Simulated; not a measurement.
# C2HCl2I: geometry optimisation

Aim: relax C2HCl2I at this level.

Method: RKS PBE-D4/def2-SVPD; program: unnamed code.

## 1. Starting geometry

SMILES `ClC(Cl)=CI`, 6 atoms, charge 0, spin multiplicity 1.

Atoms are counted from 1 here; the program's logs count them from 0.

Bond lengths: Cl1–C2 1.727 Å, C2–Cl3 1.742 Å, C2–C4 1.347 Å, C4–I5 2.089 Å, C4–H6 1.097 Å. Angles: Cl1–C2–Cl3 114.8°, Cl1–C2–C4 125.0°, Cl3–C2–C4 120.2°, C2–C4–I5 124.9°, C2–C4–H6 120.4°, I5–C4–H6 114.7°.

As a file:

```
Cl   -1.09922   -1.70579   -0.55789
C     0.08479   -0.65494    0.13223
Cl    1.30080   -1.45246    1.09181
C     0.11560    0.68251   -0.02450
I    -1.26553    1.78777   -1.13624
H     0.90565    1.27882    0.44830
```

## 2. Relaxation

input.yaml reads:

```yaml
crystal:
  periodic: [false, false, false]
  atoms:
    - { symbol: Cl, position_ang: [-1.099215, -1.705789, -0.557889] }
    - { symbol: C, position_ang: [0.084794, -0.654944, 0.132227] }
    - { symbol: Cl, position_ang: [1.3008, -1.452465, 1.091808] }
    - { symbol: C, position_ang: [0.115597, 0.682506, -0.024496] }
    - { symbol: I, position_ang: [-1.265528, 1.787771, -1.136245] }
    - { symbol: H, position_ang: [0.905653, 1.27882, 0.448296] }
basis:
  gaussian: { orbitals: def2-SVPD }
hamiltonian:
  xc: pbe
  dispersion: d4
output:
  forces: true
relax:
  f_tol: 0.003
  max_steps: 120
```

On the command line:

```bash
$ dft run input.yaml --threads 1 --pin off --max-ram 2560MiB --backend cpu --events-out ev --progress --plain --runs-dir out
```

What it wrote, shortened:

```text
Warning: RAYON_NUM_THREADS=1 ignored (pool sized by the plan → 1); use --threads N
[...]
Functional definition: PBE
[...]
1335 factors; their error is unknown
[...]
mean field -35213.44977184 eV, -1294.0704105816 hartree, gradient 1.8e-5 eV, S^2 0.000000; 0 other end points of the search recorded, 0 dependent functions left out
[...]
reference -35213.44983189 eV, -1294.0704127885 hartree; 36, 36 occupied and 101, 101 virtual orbitals, 1335 factors
relax step   1: F+E_penalty+E_count = -35213.68150551 eV  Δ(F+E_penalty+E_count) = +0.000e0 eV  max|allowed force component| = 1.588e-2 eV/Å  Δτ_max = 0.0000 Å  (29 SCF iters, accepted)
[...]
relax step   2: F+E_penalty+E_count = -35213.68151328 eV  Δ(F+E_penalty+E_count) = -7.774e-6 eV  max|allowed force component| = 5.853e-3 eV/Å  Δτ_max = 0.0021 Å  (32 SCF iters, accepted)
[...]
relax step   3: F+E_penalty+E_count = -35213.68151533 eV  Δ(F+E_penalty+E_count) = -2.051e-6 eV  max|allowed force component| = 2.489e-3 eV/Å  Δτ_max = 0.0006 Å  (20 SCF iters, accepted)
1335 factors; their error is unknown
[...]
mean field -35213.44979202 eV, -1294.0704113233 hartree, gradient 6.1e-5 eV, S^2 0.000000; 1 other end points of the search recorded, 0 dependent functions left out
[...]
reference -35213.44985208 eV, -1294.0704135303 hartree; 36, 36 occupied and 101, 101 virtual orbitals, 1335 factors
Total energy: -35213.68157539 eV, -1294.0789292048 hartree
Atom 0 at    -1.099704    -1.705941    -0.556930 Å, force    -0.000433    -0.000259    -0.000399 eV/Å
Atom 1 at     0.084650    -0.654917     0.132392 Å, force     0.001933    -0.000766     0.001508 eV/Å
Atom 2 at     1.301909    -1.452353     1.090449 Å, force    -0.000447     0.000282    -0.000059 eV/Å
Atom 3 at     0.114976     0.682687    -0.024221 Å, force    -0.001625     0.002489    -0.002009 eV/Å
Atom 4 at    -1.264416     1.788010    -1.137420 Å, force     0.000061    -0.000220     0.000426 eV/Å
Atom 5 at     0.904686     1.278413     0.449431 Å, force     0.000511    -0.001526     0.000533 eV/Å
Dipole moment:     0.041851     0.148253     0.009558 e Å
```

It took 15 s on 1 thread of Intel Xeon Platinum 8375C at 2.90GHz (Ice Lake), shared host; peak memory 0.21 GiB.

The steps of the relaxation:

```csv
step,energy from step 1 (eV),largest force component (eV/Å)
1,0.0000,0.0159
2,0.0000,0.0059
3,0.0000,0.0025
```

Bonds that changed most:

```csv
bond,before (Å),after (Å),change (Å)
C4–I5,2.089,2.089,-0.000
C4–H6,1.097,1.097,-0.000
C2–C4,1.347,1.347,+0.000
Cl1–C2,1.727,1.727,+0.000
C2–Cl3,1.742,1.742,-0.000
```

## 3. Results

| quantity | value |
| --- | --- |
| energy gained | 0.0000 eV |
| root mean square move | 0.001 Å |
| dipole moment | 0.74 D |

What this shows: Bond lengths: Cl1–C2 1.727 Å, C2–Cl3 1.742 Å, C2–C4 1.347 Å, C4–I5 2.089 Å, C4–H6 1.097 Å. Angles: Cl1–C2–Cl3 114.8°, Cl1–C2–C4 125.0°, Cl3–C2–C4 120.2°, C2–C4–I5 124.9°, C2–C4–H6 120.4°, I5–C4–H6 114.7°. No frequencies were computed here.
